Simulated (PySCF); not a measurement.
# FeS₂⁻: relaxation and vibrations of the doublet

Computed with PySCF 2.14.0. Level: PBE0, basis Fe def2-SVPD, S def2-SVPD, no relativity, density fitting.

## Step 1: The system as given

3 atoms, charge -1, spin multiplicity 2.

Bond lengths: Fe1–S2 2.256 Å, S2–S3 2.047 Å. Angles: Fe1–S2–S3 119.9°.

Coordinates in bohr (charge -1 multiplicity 2):
```
Fe    0.0000    0.0000    0.0000
S     0.0000    0.0000    4.2627
S     3.3539    0.0000    6.1902
```

## Step 2: The SCF at the typed geometry

One driver script runs all steps and calls PySCF; scf.py shows how it sets up the SCF of each step. The optimiser is the driver's own. After this first run the driver tries any further starts and a stability analysis.

File scf.py:

```python
from pyscf import gto, scf, dft
mol = gto.M(atom='''
Fe     0.000000     0.000000     0.000000
S      0.000000     0.000000     2.255700
S      1.774800     0.000000     3.275700''',
    basis={'Fe': 'def2-SVPD', 'S': 'def2-SVPD'},
    charge=-1, spin=1)
mf = dft.UKS(mol, xc='PBE0')
mf.grids.atom_grid = (50, 194)
aux = {'Fe': 'def2-universal-JKFIT', 'S': 'def2-universal-JKFIT'}
mf = mf.density_fit(auxbasis=aux)
mf.conv_tol = 1e-08
mf.diis_space = 10
mf.max_cycle = 60
mf.init_guess = 'minao'
mf.verbose = 4
mf.kernel()
```

Run with:

```sh
$ OMP_NUM_THREADS=2 python axn.py task.json out
```

What wall time should one allow on 2 threads of Arm Neoverse V2, shared host?

About 22 s, with a peak of 0.4 GiB.
